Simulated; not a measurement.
# EuSi2: the cost of one run

Method: DFT PBE+U+D3(BJ), scalar-relativistic, plane waves, PAW.

1 further run of the same task is left out (set aside as unsound or not needed).

**1. The structure to begin with**

Symmetry: P3m1, No. 156, trigonal system. The conventional cell has a = 3.862 Å, b = 3.862 Å, c = 30.000 Å, α = 90.00°, β = 90.00°, γ = 120.00°. Around Eu (site symmetry 3m) lie 3 Si at 3.13 Å. Si (site symmetry 3m) has 3 Si at 2.36 Å and 3 Eu at 3.13 Å as nearest neighbours. Si (site symmetry 3m) has 3 Si at 2.36 Å as nearest neighbours.

Structure file:

```cif
data_structure
_symmetry_space_group_name_H-M 'P3m1'
_symmetry_Int_Tables_number 156
_cell_length_a 3.8620
_cell_length_b 3.8620
_cell_length_c 30.0000
_cell_angle_alpha 90.000
_cell_angle_beta 90.000
_cell_angle_gamma 120.000
_cell_volume 387.50
loop_
_atom_site_label
_atom_site_type_symbol
_atom_site_symmetry_multiplicity
_atom_site_Wyckoff_symbol
_atom_site_fract_x
_atom_site_fract_y
_atom_site_fract_z
_atom_site_occupancy
Eu1 Eu 1 a 0.00000 0.00000 0.57960 1
Si1 Si 1 b 0.33333 0.66667 0.50634 1
Si2 Si 1 c 0.66667 0.33333 0.48074 1
```

This is the layer as relaxed in an earlier run (-10038.1892 eV a cell), gap on the mesh 0.26 eV (a mesh can miss band crossings, so it may be none).

**2. +2 % Biaxial strain**

The input, input.yaml:

```yaml
crystal:
  lattice:
    - [3.9392218747, 0.0, 0.0]
    - [-1.9696109374, 3.4114662147, 0.0]
    - [0.0, 0.0, 30.0]
  atoms:
    - { symbol: Eu, position: [0.0, 0.0, 0.5795955682], spin: 7.61 }
    - { symbol: Si, position: [0.3333333333, 0.6666666667, 0.5063357614] }
    - { symbol: Si, position: [0.6666666667, 0.3333333333, 0.4807353371] }
  periodic: [true, true, false]
basis:
  ecutwfc: 420
kpoints:
  mp_grid: { grid: [12, 12, 1] }
  band_path:
    path:
      - [0, 0, 0]
      - [0.5, 0, 0]
      - [0.3333333333333, 0.3333333333333, 0]
      - [0, 0, 0]
    npoints: 8
hamiltonian:
  xc: pbe
  dispersion: d3bj
  hubbard: { sites: [{ species: Eu, l: f, u_eff: 6.0 }] }
scf:
  occupations: { method: gaussian, width: 0.02 }
  lower_state_search: "off"
output:
  forces: true
  stress: true
  eigenvalues: true
  populations: true
  write_density: true
  write_potential: true
  elf: true
  volumetric_format: npy
magnetization:
  spin_polarized: true
relax:
  adjacent_minimum: "off"
  f_tol: 0.01
  max_steps: 40
```

Launch:

```sh
$ dft run input.yaml --threads 4 --pin off --max-ram 10240MiB --backend cpu --events-out ev --progress --plain --runs-dir out
```

Q: Estimate wall time and peak memory on 4 threads of Intel Xeon Platinum 8259CL at 2.50GHz (Skylake/Cascade Lake), shared host.

About 50 s, with a peak of 1 GiB.
